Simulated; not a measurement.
# LiBeB: a trial structure relaxed, part 2 of 2

Where does LiBeB go from the start given, random cell without symmetry?

DFT PBEsol, scalar-relativistic, plane waves, PAW.

### 3 Relaxing cell and atoms

File input.yaml:

```yaml
crystal:
  lattice:
    - [4.7913535244, -1.6459959861, 0.0]
    - [4.7913535244, 1.6459959861, 0.0]
    - [-1.0816794498, 0.0, 4.047881105]
  atoms:
    - { symbol: Li, position: [0.5058736563, 0.5058736563, 0.1837464732] }
    - { symbol: Li, position: [0.2300878244, 0.2300878244, 0.0576861059] }
    - { symbol: Be, position: [0.7662995266, 0.7662995266, 0.6371558477] }
    - { symbol: Be, position: [0.9835957541, 0.9835957541, 0.6627499553] }
    - { symbol: B, position: [0.5782793441, 0.5782793441, 0.7127689247] }
    - { symbol: B, position: [0.3997587212, 0.3997587212, 0.6472604619] }
basis:
  ecutwfc: 420
kpoints:
  mp_grid: { grid: [12, 12, 10] }
hamiltonian:
  xc: pbesol
scf:
  occupations: { method: gaussian, width: 0.1 }
output:
  forces: true
  stress: true
  eigenvalues: true
relax:
  adjacent_minimum: "off"
  f_tol: 0.01
  max_steps: 80
  cell: { stress_tol: 0.05 }
```

Run with:

```sh
dft run input.yaml --threads 1 --pin off --max-ram 2560MiB --backend cpu --events-out ev --progress --plain --runs-dir out
```

Log:

```text
Warning: RAYON_NUM_THREADS=1 ignored (pool sized by the plan → 1); use --threads N
Engine: dft, aarch64-unknown-linux-gnu
Pseudopotentials: kind: paw
Pseudopotential: Li, paw, valence charge 3, recommended cutoff 420 eV (normal), Li.paw
Pseudopotential: Be, paw, valence charge 2, recommended cutoff 420 eV (normal), Be.paw
Pseudopotential: B, paw, valence charge 3, recommended cutoff 420 eV (normal), B.paw
Functional definition: PBEsol
  exchange = pbesol_x
  correlation = pbesol_c
Crystal: 6 atoms, lattice volume = 63.848 Å³
Basis set: ecut = 420 eV, 1259 PW (Γ), exchange–correlation on 72×72×60 points (8 copies of the dense FFT grid, shifted against one another)
Bands: 14, of which v1, the nominal top of the filled ones, is band 8 counted from 1 (7 counted from 0)
Symmetry: 2 space group operations
Space group: Cm (ITA 8), of the structure as read, at distance tolerance 4.0e-5 Å
k-points: 398 of 1440 (time reversal used)
Non-local potential: Li, projectors of the file, l = 0: 3, l = 1: 2, l = 2: 1
Non-local potential: Be, projectors of the file, l = 0: 2, l = 1: 2, l = 2: 1
Non-local potential: B, projectors of the file, l = 0: 2, l = 1: 2, l = 2: 1
PAW form: soft (Blöchl's): semilocal exchange-correlation on the pseudo side does not see the compensation charge
PAW frozen core: Be, regenerated for the run's functional, and the local potential with it (the file was generated under x = pbe(κ = 0.804, μ = 0.2195149727645171), c = pbe(β = 0.06672455060314922))
PAW frozen core: B, regenerated for the run's functional, and the local potential with it (the file was generated under x = pbe(κ = 0.804, μ = 0.2195149727645171), c = pbe(β = 0.06672455060314922))
PAW one-centre angular grid: Li, 110 points (default); XC on 64 Gauss nodes
PAW one-centre angular grid: Be, 110 points (default); XC on 64 Gauss nodes
PAW one-centre angular grid: B, 110 points (default); XC on 64 Gauss nodes
Initial density: superposition of atomic densities (neutral atoms: chi_scale 0, normalization atom), corrected by the library's trained network
Initial wavefunctions: pseudopotential atomic-orbital guess
Functional: x = pbesol(κ = 0.804, μ = 0.12345679012345678), c = pbesol(β = 0.046)
SCF iter   1: F=—  HF=-891.476873 eV  |F-HF|=—  |Δ(HF+E_count)|=         —  Δρ=4.45e-3  dr2=2.18e-2  ethr=1.77e-3  ⟨swp⟩=5.7  Hψ=35041  notcnv=0
preconditioner: auto → Kerker (q_TF=auto, 2.166 Å⁻¹)  [metal: Δε(μ)=0.003 eV  Ē_g=8.859 eV  σ=0.100 eV  W_gap=0.01  n_scr=10 (ndim 8)  ℏωp=16.1 eV  f_vac=0.000  D(μ)=0.94/eV (n_scr^D=4)]
SCF iter   2: F=—  HF=-891.472145 eV  |F-HF|=—  |Δ(HF+E_count)|=   4.73e-3  Δρ=2.55e-3  dr2=7.20e-3  ethr=1.36e-4  ⟨swp⟩=1.0  Hψ=8757  notcnv=0  defer=1
SCF iter   3: F=—  HF=-891.470357 eV  |F-HF|=—  |Δ(HF+E_count)|=   1.79e-3  Δρ=5.93e-4  dr2=4.34e-4  ethr=4.50e-5  ⟨swp⟩=2.5  Hψ=7036  notcnv=0  defer=1
SCF iter   4: F=—  HF=-891.470283 eV  |F-HF|=—  |Δ(HF+E_count)|=   7.33e-5  Δρ=1.96e-4  dr2=5.51e-5  ethr=2.71e-6  ⟨swp⟩=2.1  Hψ=7467  notcnv=0  defer=1
SCF iter   5: F=—  HF=-891.470223 eV  |F-HF|=—  |Δ(HF+E_count)|=   6.04e-5  Δρ=5.10e-5  dr2=2.73e-6  ethr=3.44e-7  ⟨swp⟩=2.6  Hψ=7196  notcnv=0  defer=1
SCF iter   6: F=—  HF=-891.470223 eV  |F-HF|=—  |Δ(HF+E_count)|=   3.03e-7  Δρ=1.51e-5  dr2=2.31e-7  ethr=1.70e-8  ⟨swp⟩=2.5  Hψ=7562  notcnv=0  defer=1
SCF iter   7: F=-891.470223 eV  HF=-891.470223 eV  |F-HF|=5.45e-9  |Δ(HF+E_count)|=   2.45e-8  Δρ=3.63e-6  dr2=1.45e-8  ethr=6.25e-10  ⟨swp⟩=8.1  Hψ=24681  notcnv=0
SCF 1 converged in 7 iterations: F = -891.470223 eV  dr2 = 1.45e-8
relax step   1: F+E_penalty+E_count = -891.47022261 eV  Δ(F+E_penalty+E_count) = +0.000e0 eV  max|allowed force component| = 1.018e-1 eV/Å  Δτ_max = 0.0000 Å  P = +0.116 GPa  Ω = 63.848 Å³  (7 SCF iters, dr2 threshold 1.00e-7 eV, accepted)
Crystal: 6 atoms, lattice volume = 63.839 Å³
Basis set: ecut = 420 eV, 1251 PW (Γ), exchange–correlation on 72×72×60 points (8 copies of the dense FFT grid, shifted against one another)
Initial density: handed on by an earlier stage of this run
Initial wavefunctions: those handed on with the density
iter 1 solved again at ethr=5.10e-6 eV; its pass at ethr=3.10e-3 eV (dr2=8.16e-4 eV) is discarded
SCF iter   1: F=—  HF=-891.473101 eV  |F-HF|=—  |Δ(HF+E_count)|=         —  Δρ=7.87e-4  dr2=8.48e-4  ethr=5.10e-6  ⟨swp⟩=2.7  Hψ=36195  notcnv=0
preconditioner: auto → Kerker (q_TF=auto, 2.166 Å⁻¹)  [metal: Δε(μ)=0.002 eV  Ē_g=8.885 eV  σ=0.100 eV  W_gap=0.01  n_scr=10 (ndim 8)  ℏωp=16.1 eV  f_vac=0.000  D(μ)=0.96/eV (n_scr^D=4)]
SCF iter   2: F=—  HF=-891.472950 eV  |F-HF|=—  |Δ(HF+E_count)|=   1.51e-4  Δρ=3.79e-4  dr2=1.78e-4  ethr=5.10e-6  ⟨swp⟩=1.0  Hψ=5572  notcnv=0
SCF iter   3: F=—  HF=-891.472842 eV  |F-HF|=—  |Δ(HF+E_count)|=   1.08e-4  Δρ=1.12e-4  dr2=1.96e-5  ethr=1.11e-6  ⟨swp⟩=1.5  Hψ=6455  notcnv=0
SCF iter   4: F=—  HF=-891.472837 eV  |F-HF|=—  |Δ(HF+E_count)|=   4.83e-6  Δρ=3.26e-5  dr2=1.02e-6  ethr=1.23e-7  ⟨swp⟩=2.3  Hψ=7297  notcnv=0
SCF iter   5: F=-891.472837 eV  HF=-891.472837 eV  |F-HF|=2.72e-8  |Δ(HF+E_count)|=   1.82e-7  Δρ=6.86e-6  dr2=5.29e-8  ethr=3.75e-9  ⟨swp⟩=5.0  Hψ=24916  notcnv=0
SCF 2 converged in 5 iterations: F = -891.472837 eV  dr2 = 5.29e-8
relax step   2: F+E_penalty+E_count = -891.47283709 eV  Δ(F+E_penalty+E_count) = -2.614e-3 eV  max|allowed force component| = 5.123e-2 eV/Å  Δτ_max = 0.0093 Å  P = +0.079 GPa  Ω = 63.839 Å³  energy of the carried Pulay correction = +4.252e-6 eV  (5 SCF iters, dr2 threshold 6.00e-7 eV, accepted)
Crystal: 6 atoms, lattice volume = 63.998 Å³
Basis set: ecut = 420 eV, 1245 PW (Γ), exchange–correlation on 72×72×60 points (8 copies of the dense FFT grid, shifted against one another)
iter 1 solved again at ethr=1.55e-5 eV; its pass at ethr=3.10e-3 eV (dr2=2.48e-3 eV) is discarded
SCF iter   1: F=—  HF=-891.475922 eV  |F-HF|=—  |Δ(HF+E_count)|=         —  Δρ=1.62e-3  dr2=2.47e-3  ethr=1.55e-5  ⟨swp⟩=1.2  Hψ=36937  notcnv=0
preconditioner: auto → Kerker (q_TF=auto, 2.165 Å⁻¹)  [metal: Δε(μ)=0.019 eV  Ē_g=8.873 eV  σ=0.100 eV  W_gap=0.11  n_scr=10 (ndim 8)  ℏωp=16.1 eV  f_vac=0.000  D(μ)=1.04/eV (n_scr^D=4)]
SCF iter   2: F=—  HF=-891.475589 eV  |F-HF|=—  |Δ(HF+E_count)|=   3.32e-4  Δρ=9.07e-4  dr2=7.13e-4  ethr=1.54e-5  ⟨swp⟩=1.0  Hψ=5572  notcnv=0
SCF iter   3: F=—  HF=-891.475461 eV  |F-HF|=—  |Δ(HF+E_count)|=   1.28e-4  Δρ=2.07e-4  dr2=5.19e-5  ethr=4.46e-6  ⟨swp⟩=1.8  Hψ=7071  notcnv=0
SCF iter   4: F=—  HF=-891.475391 eV  |F-HF|=—  |Δ(HF+E_count)|=   6.96e-5  Δρ=5.61e-5  dr2=3.02e-6  ethr=3.24e-7  ⟨swp⟩=2.0  Hψ=7503  notcnv=0
SCF iter   5: F=-891.475391 eV  HF=-891.475391 eV  |F-HF|=6.74e-9  |Δ(HF+E_count)|=   1.32e-7  Δρ=9.04e-6  dr2=7.57e-8  ethr=2.57e-9  ⟨swp⟩=5.2  Hψ=25239  notcnv=0
SCF 3 converged in 5 iterations: F = -891.475391 eV  dr2 = 7.57e-8
relax step   3: F+E_penalty+E_count = -891.47539115 eV  Δ(F+E_penalty+E_count) = -2.554e-3 eV  max|allowed force component| = 6.722e-2 eV/Å  Δτ_max = 0.0316 Å  P = -0.136 GPa  Ω = 63.998 Å³  energy of the carried Pulay correction = -7.208e-5 eV  (5 SCF iters, dr2 threshold 4.11e-7 eV, accepted)
Crystal: 6 atoms, lattice volume = 64.019 Å³
Basis set: ecut = 420 eV, 1241 PW (Γ), exchange–correlation on 72×72×60 points (8 copies of the dense FFT grid, shifted against one another)
iter 1 solved again at ethr=1.54e-5 eV; its pass at ethr=3.10e-3 eV (dr2=2.47e-3 eV) is discarded
SCF iter   1: F=—  HF=-891.476473 eV  |F-HF|=—  |Δ(HF+E_count)|=         —  Δρ=1.36e-3  dr2=2.58e-3  ethr=1.54e-5  ⟨swp⟩=1.2  Hψ=33407  notcnv=0
preconditioner: auto → Kerker (q_TF=auto, 2.165 Å⁻¹)  [metal: Δε(μ)=0.004 eV  Ē_g=8.878 eV  σ=0.100 eV  W_gap=0.02  n_scr=10 (ndim 8)  ℏωp=16.1 eV  f_vac=0.000  D(μ)=1.05/eV (n_scr^D=4)]
SCF iter   2: F=—  HF=-891.475866 eV  |F-HF|=—  |Δ(HF+E_count)|=   6.07e-4  Δρ=7.53e-4  dr2=8.83e-4  ethr=1.54e-5  ⟨swp⟩=1.0  Hψ=5572  notcnv=0
SCF iter   3: F=—  HF=-891.475559 eV  |F-HF|=—  |Δ(HF+E_count)|=   3.07e-4  Δρ=1.02e-4  dr2=8.25e-6  ethr=5.52e-6  ⟨swp⟩=2.1  Hψ=7089  notcnv=0
SCF iter   4: F=—  HF=-891.475512 eV  |F-HF|=—  |Δ(HF+E_count)|=   4.67e-5  Δρ=3.53e-5  dr2=1.55e-6  ethr=5.16e-8  ⟨swp⟩=2.4  Hψ=7822  notcnv=0
SCF iter   5: F=-891.475512 eV  HF=-891.475512 eV  |F-HF|=1.46e-8  |Δ(HF+E_count)|=   2.71e-7  Δρ=6.97e-6  dr2=5.69e-8  ethr=2.42e-9  ⟨swp⟩=5.1  Hψ=25281  notcnv=0
SCF 4 converged in 5 iterations: F = -891.475512 eV  dr2 = 5.69e-8
relax step   4: F+E_penalty+E_count = -891.47551195 eV  Δ(F+E_penalty+E_count) = -1.208e-4 eV  max|allowed force component| = 9.338e-2 eV/Å  Δτ_max = 0.0130 Å  P = -0.099 GPa  Ω = 64.019 Å³  energy of the carried Pulay correction = -8.216e-5 eV  (5 SCF iters, dr2 threshold 3.87e-7 eV, accepted)
Crystal: 6 atoms, lattice volume = 63.944 Å³
iter 1 solved again at ethr=5.62e-6 eV; its pass at ethr=3.10e-3 eV (dr2=8.99e-4 eV) is discarded
SCF iter   1: F=—  HF=-891.476636 eV  |F-HF|=—  |Δ(HF+E_count)|=         —  Δρ=8.24e-4  dr2=9.31e-4  ethr=5.62e-6  ⟨swp⟩=1.0  Hψ=32151  notcnv=0
preconditioner: auto → Kerker (q_TF=auto, 2.166 Å⁻¹)  [metal: Δε(μ)=0.009 eV  Ē_g=8.888 eV  σ=0.100 eV  W_gap=0.05  n_scr=10 (ndim 8)  ℏωp=16.1 eV  f_vac=0.000  D(μ)=1.04/eV (n_scr^D=4)]
SCF iter   2: F=—  HF=-891.476419 eV  |F-HF|=—  |Δ(HF+E_count)|=   2.17e-4  Δρ=4.42e-4  dr2=2.90e-4  ethr=5.62e-6  ⟨swp⟩=1.0  Hψ=5572  notcnv=0
SCF iter   3: F=—  HF=-891.476276 eV  |F-HF|=—  |Δ(HF+E_count)|=   1.43e-4  Δρ=6.23e-5  dr2=5.35e-6  ethr=1.81e-6  ⟨swp⟩=2.2  Hψ=7175  notcnv=0
SCF iter   4: F=—  HF=-891.476275 eV  |F-HF|=—  |Δ(HF+E_count)|=   1.09e-6  Δρ=2.84e-5  dr2=6.81e-7  ethr=3.41e-9  ⟨swp⟩=6.4  Hψ=27881  notcnv=0
SCF iter   5: F=-891.476275 eV  HF=-891.476275 eV  |F-HF|=5.64e-9  |Δ(HF+E_count)|=   1.20e-7  Δρ=4.24e-6  dr2=1.94e-8  ethr=3.41e-9  ⟨swp⟩=4.0  Hψ=14634  notcnv=0
SCF 5 converged in 5 iterations: F = -891.476275 eV  dr2 = 1.94e-8
relax step   5: F+E_penalty+E_count = -891.47627474 eV  Δ(F+E_penalty+E_count) = -7.628e-4 eV  max|allowed force component| = 2.687e-2 eV/Å  Δτ_max = 0.0085 Å  P = +0.062 GPa  Ω = 63.944 Å³  energy of the carried Pulay correction = -4.648e-5 eV  (5 SCF iters, dr2 threshold 5.45e-7 eV, accepted)
Crystal: 6 atoms, lattice volume = 63.990 Å³
iter 1 solved again at ethr=3.17e-7 eV; its pass at ethr=3.10e-3 eV (dr2=5.07e-5 eV) is discarded
SCF iter   1: F=—  HF=-891.476333 eV  |F-HF|=—  |Δ(HF+E_count)|=         —  Δρ=2.11e-4  dr2=5.30e-5  ethr=3.17e-7  ⟨swp⟩=2.8  Hψ=34486  notcnv=0
preconditioner: auto → Kerker (q_TF=auto, 2.166 Å⁻¹)  [metal: Δε(μ)=0.014 eV  Ē_g=8.881 eV  σ=0.100 eV  W_gap=0.08  n_scr=10 (ndim 8)  ℏωp=16.1 eV  f_vac=0.000  D(μ)=1.03/eV (n_scr^D=4)]
SCF iter   2: F=—  HF=-891.476281 eV  |F-HF|=—  |Δ(HF+E_count)|=   5.22e-5  Δρ=1.17e-4  dr2=1.70e-5  ethr=3.17e-7  ⟨swp⟩=1.0  Hψ=5572  notcnv=0
SCF iter   3: F=—  HF=-891.476275 eV  |F-HF|=—  |Δ(HF+E_count)|=   5.35e-6  Δρ=1.98e-5  dr2=7.70e-7  ethr=1.06e-7  ⟨swp⟩=2.3  Hψ=7670  notcnv=0
SCF iter   4: F=—  HF=-891.476275 eV  |F-HF|=—  |Δ(HF+E_count)|=   2.12e-7  Δρ=8.17e-6  dr2=6.14e-8  ethr=4.81e-9  ⟨swp⟩=2.2  Hψ=7624  notcnv=0
SCF iter   5: F=-891.476275 eV  HF=-891.476275 eV  |F-HF|=2.18e-11  |Δ(HF+E_count)|=   9.39e-9  Δρ=1.40e-6  dr2=1.69e-9  ethr=3.81e-10  ⟨swp⟩=3.9  Hψ=14690  notcnv=0
SCF 6 converged in 5 iterations: F = -891.476275 eV  dr2 = 1.69e-9
relax step   6: F+E_penalty+E_count = -891.47627499 eV  Δ(F+E_penalty+E_count) = -2.547e-7 eV  max|allowed force component| = 1.349e-2 eV/Å  Δτ_max = 0.0022 Å  P = -0.016 GPa  Ω = 63.990 Å³  energy of the carried Pulay correction = -6.849e-5 eV  (5 SCF iters, dr2 threshold 6.10e-8 eV, accepted)
Crystal: 6 atoms, lattice volume = 63.974 Å³
iter 1 solved again at ethr=5.74e-8 eV; its pass at ethr=3.10e-3 eV (dr2=9.18e-6 eV) is discarded
SCF iter   1: F=—  HF=-891.476360 eV  |F-HF|=—  |Δ(HF+E_count)|=         —  Δρ=9.51e-5  dr2=9.42e-6  ethr=5.74e-8  ⟨swp⟩=2.9  Hψ=34698  notcnv=0
preconditioner: auto → Kerker (q_TF=auto, 2.166 Å⁻¹)  [metal: Δε(μ)=0.004 eV  Ē_g=8.882 eV  σ=0.100 eV  W_gap=0.03  n_scr=10 (ndim 8)  ℏωp=16.1 eV  f_vac=0.000  D(μ)=1.03/eV (n_scr^D=4)]
SCF iter   2: F=—  HF=-891.476316 eV  |F-HF|=—  |Δ(HF+E_count)|=   4.39e-5  Δρ=5.33e-5  dr2=3.09e-6  ethr=5.74e-8  ⟨swp⟩=1.0  Hψ=5572  notcnv=0
SCF iter   3: F=—  HF=-891.476315 eV  |F-HF|=—  |Δ(HF+E_count)|=   9.10e-7  Δρ=6.39e-6  dr2=6.53e-8  ethr=1.93e-8  ⟨swp⟩=2.6  Hψ=7567  notcnv=0
SCF iter   4: F=-891.476315 eV  HF=-891.476315 eV  |F-HF|=2.11e-9  |Δ(HF+E_count)|=   1.45e-8  Δρ=2.85e-6  dr2=7.64e-9  ethr=2.23e-10  ⟨swp⟩=4.1  Hψ=16171  notcnv=0
SCF 7 converged in 4 iterations: F = -891.476315 eV  dr2 = 7.64e-9
relax step   7: F+E_penalty+E_count = -891.47631477 eV  Δ(F+E_penalty+E_count) = -3.978e-5 eV  max|allowed force component| = 3.179e-3 eV/Å  Δτ_max = 0.0014 Å  P = +0.002 GPa  Ω = 63.974 Å³  energy of the carried Pulay correction = -6.074e-5 eV  (4 SCF iters, dr2 threshold 3.57e-8 eV, accepted)
Initial wavefunctions: pseudopotential atomic-orbital guess (no wavefunctions were taken with the density)
iter 1 solved again at ethr=1.23e-6 eV; its pass at ethr=3.10e-3 eV (dr2=1.96e-4 eV) is discarded
SCF iter   1: F=—  HF=-891.476558 eV  |F-HF|=—  |Δ(HF+E_count)|=         —  Δρ=5.89e-5  dr2=1.32e-7  ethr=1.23e-6  ⟨swp⟩=2.3  Hψ=46086  notcnv=0
eigensolver tolerance schedule: the retry pair's looser diagonalisation over-reported the residual by 1483.83 of it (diagonalisation noise at 1.42 of the residual, at the tolerance the schedule requests for it); recorded, not acted on — ethr = c·dr2/N_el stays at c = 1.0e-1
preconditioner: auto → Kerker (q_TF=auto, 2.166 Å⁻¹)  [metal: Δε(μ)=0.005 eV  Ē_g=8.882 eV  σ=0.100 eV  W_gap=0.03  n_scr=10 (ndim 8)  ℏωp=16.1 eV  f_vac=0.000  D(μ)=1.03/eV (n_scr^D=4)]
SCF iter   2: F=—  HF=-891.476517 eV  |F-HF|=—  |Δ(HF+E_count)|=   4.07e-5  Δρ=3.05e-5  dr2=3.85e-8  ethr=8.25e-10  ⟨swp⟩=2.2  Hψ=8836  notcnv=0
SCF iter   3: F=—  HF=-891.476518 eV  |F-HF|=—  |Δ(HF+E_count)|=   5.21e-7  Δρ=1.58e-6  dr2=2.76e-9  ethr=2.41e-10  ⟨swp⟩=2.6  Hψ=8567  notcnv=0
SCF iter   4: F=—  HF=-891.476518 eV  |F-HF|=—  |Δ(HF+E_count)|=  5.91e-10  Δρ=7.69e-7  dr2=4.65e-10  ethr=1.73e-11  ⟨swp⟩=1.4  Hψ=6420  notcnv=0
SCF iter   5: F=-891.476518 eV  HF=-891.476518 eV  |F-HF|=8.87e-12  |Δ(HF+E_count)|=  6.12e-11  Δρ=1.82e-7  dr2=3.52e-11  ethr=1.00e-12  ⟨swp⟩=2.9  Hψ=20739  notcnv=0
SCF 8 converged in 5 iterations: F = -891.476518 eV  dr2 = 3.52e-11
relax step   8: F+E_penalty+E_count = -891.47651772 eV  Δ(F+E_penalty+E_count) = -2.030e-4 eV  max|allowed force component| = 3.169e-3 eV/Å  Δτ_max = 0.0000 Å  P = +0.005 GPa  Ω = 63.974 Å³  stress off target by 3.13e-2 GPa  SCF on the basis re-selected at this cell (its energy is not comparable with the rows above)  (5 SCF iters)
basis re-selected at this cell: Δ(F+E_penalty+E_count) = -2.030e-4 eV, ΔP = +0.004 GPa vs the last step (what re-selecting the basis moved, of the pressure what is left beyond the Pulay correction that the steps carried, after the strain that the cell walked since its last selection, with what the two solves' SCF thresholds leave and, on support functions, any second-order correction that the steps lacked; it is no measure of the basis error at this ecutwfc). This SCF's stress stands 3.13e-2 GPa from its target on what of the cell is left free (relax.cell.stress_tol is 5.00e-2 GPa) and its largest allowed force component is 3.17e-3 eV/Å (relax.f_tol is 1.00e-2 eV/Å): within both
SCF converged after 5 iterations
Free energy (F): -891.476518 eV
Harris-Foulkes:  -891.476518 eV  (|F-HF|=8.87e-12)
Internal energy: -891.471357 eV  (E = F + TS)
E sigma→0 (E₀):  -891.473938 eV
Entropy (-TS):   -0.005160 eV (-0.860 meV/atom)
Fermi energy:    4.446375 eV
--- Per-component energies (eV) ---
  E_band       = -162.518999
  E_kinetic    = 179.788915
  E_local      = -346.757742  (includes V_loc(G=0)·N_el)
  E_nonlocal   = -32.501716
  E_hartree    = 105.872483
  E_xc         = -122.710524
  E_vxc        = -143.079231  (∫ρ·V_xc dr)
  E_paw        = -304.846696  (= ΣΔE_a)
  E_vpaw       = -31.714205  (= ΣTr[D̂ρ^β])
  E_aug_tail   = 0.000014  (compensation charges beyond the density's cutoff)
  E_ewald      = -370.364575
  E_core_change = 0.048485  (= ΣΔE_core)
  E_smearing   = -0.005160  (= −TS)
  E_closure    = -0.000000  (closes the sum)
  Σ components = -891.476518   (vs F -891.476518, Δ=0.00e0)
--- Forces (eV/Å), atoms counted from 1 ---
  atom   1  Li    -0.00000259    -0.00000000    -0.00005136
  atom   2  Li     0.00014148     0.00000000     0.00009866
  atom   3  Be     0.00026570    -0.00000000     0.00110727
  atom   4  Be     0.00316944    -0.00000000     0.00110841
  atom   5  B     -0.00261707     0.00000000    -0.00116773
  atom   6  B     -0.00095617     0.00000000    -0.00109555
  max |Σ_I F_I| component: 7.92e-7 eV/Å
--- Stress (GPa, compression-positive) ---
        0.024289      -0.000000       0.016096
       -0.000000      -0.002028       0.000000
        0.016096       0.000000      -0.005966
  P = ⅓ Tr σ = 0.0054 GPa (0.054 kbar)
--- Band table (eV; the first three rows and the last of 398) ---
  k-point 0: bands = ["-40.6966", "-40.6500", "-6.0225", "-1.0105", "0.0884", "1.0416", "2.0115", "5.3669", "6.2914", "7.1665", "7.6893", "9.2035", "10.0845", "12.8693"]
  k-point 1: bands = ["-40.6965", "-40.6500", "-6.0085", "-0.9916", "0.0617", "0.9414", "2.0230", "5.1885", "6.3233", "7.3554", "7.9176", "9.1588", "10.1563", "12.3330"]
  k-point 2: bands = ["-40.6964", "-40.6500", "-5.9710", "-0.9417", "-0.0176", "0.7093", "2.0539", "4.8772", "6.4090", "7.4856", "8.3804", "9.5181", "10.3004", "11.9218"]
  k-point 397: bands = ["-40.6887", "-40.6575", "-5.6264", "-2.4558", "0.2973", "1.8272", "1.8610", "3.2787", "7.8304", "8.3849", "10.0085", "10.3105", "11.3586", "11.5364"]
--- Relaxed structure (7 steps of the walk, 7 accepted, 1 SCFs on fresh bases) ---
  F+E_penalty+E_count = -891.47651772 eV   max|allowed force component| = 3.169e-3 eV/Å   (the final SCF, on the basis selected at the relaxed cell)
  cell:  # Å, volume = 63.9742 Å³
    - [4.778388919320838, -1.6497040416808568, 0.09263562196617926]
    - [4.778388919320838, 1.6497040416808568, 0.09263562196617926]
    - [-1.0004912158876555, 0.0, 4.038374442590133]
  atoms:
    - { symbol: Li, position: [0.5050591193685643, 0.5050591193685643, 0.18747481820059997] }
    - { symbol: Li, position: [0.22899280058814603, 0.22899280058814603, 0.047443198350091] }
    - { symbol: Be, position: [0.7661728106704347, 0.7661728106704347, 0.6299843298432053] }
    - { symbol: Be, position: [0.9851269137054597, 0.9851269137054597, 0.6735469595361302] }
    - { symbol: B, position: [0.5784143019552928, 0.5784143019552928, 0.7132122128722512] }
    - { symbol: B, position: [0.4001288804121023, 0.4001288804121023, 0.6497062498977225] }
```

Run time: 5.9 min. Hardware: 1 thread of Arm Neoverse V2, shared host; peak memory 0.72 GiB.

Relaxation path:

```csv
step,E - E(step 1) (eV/cell),largest force component (eV/Å),pressure (GPa),volume (Å³)
1,0.0000,0.1018,0.12,63.85
2,-0.0026,0.0512,0.08,63.84
3,-0.0052,0.0672,-0.14,64.00
4,-0.0053,0.0934,-0.10,64.02
5,-0.0061,0.0269,0.06,63.94
6,-0.0061,0.0135,-0.02,63.99
7,-0.0061,0.0032,0.00,63.97
8,-0.0063,0.0032,0.01,63.97
```

Step 1 is the start. Step 8 repeats the geometry before it on a plane-wave basis chosen anew for that cell, so its energy need not be comparable with the rows above.

Lengths and angles in the start's conventional setting:

|  | before | after | change |
| --- | --- | --- | --- |
| a (Å) | 9.583 | 9.559 | -0.3 % |
| b (Å) | 3.292 | 3.299 | +0.2 % |
| c (Å) | 4.190 | 4.160 | -0.7 % |
| β (°) | 104.96 | 102.80 | -2.1 % |
| volume (Å³/atom) | 10.64 | 10.66 | +0.2 % |
| shortest distance (Å) | 1.661 | 1.666 | +0.3 % |
| space group (0.01 Å) | Cm | Cm | same |

Forces and stress were held to the start's 2 operations: a distortion of lower symmetry was not tested.

### 4 Results

The summary covers parts 1 to 2. Changes of volume or cell count from the first structure of part 1.

Formation energies count from the elements, computed with the same settings in runs not shown here.

```
                          quantity                                                                       value
               cell (conventional)  a = 9.559 Å, b = 3.299 Å, c = 4.160 Å, α = 90.00°, β = 102.80°, γ = 90.00°
                       space group                                                                  Cm (No. 8)
                            volume                                                               10.66 Å³/atom
                   gap on the mesh                                                                none (metal)
formation energy from the elements                                                              +0.093 eV/atom
```

**Reading.** The structure ended in another space group than at the start: P1 to Cm. The formation energy of +0.09 eV/atom is positive, so the elements lie lower than this structure; another structure of the compound can lie lower.
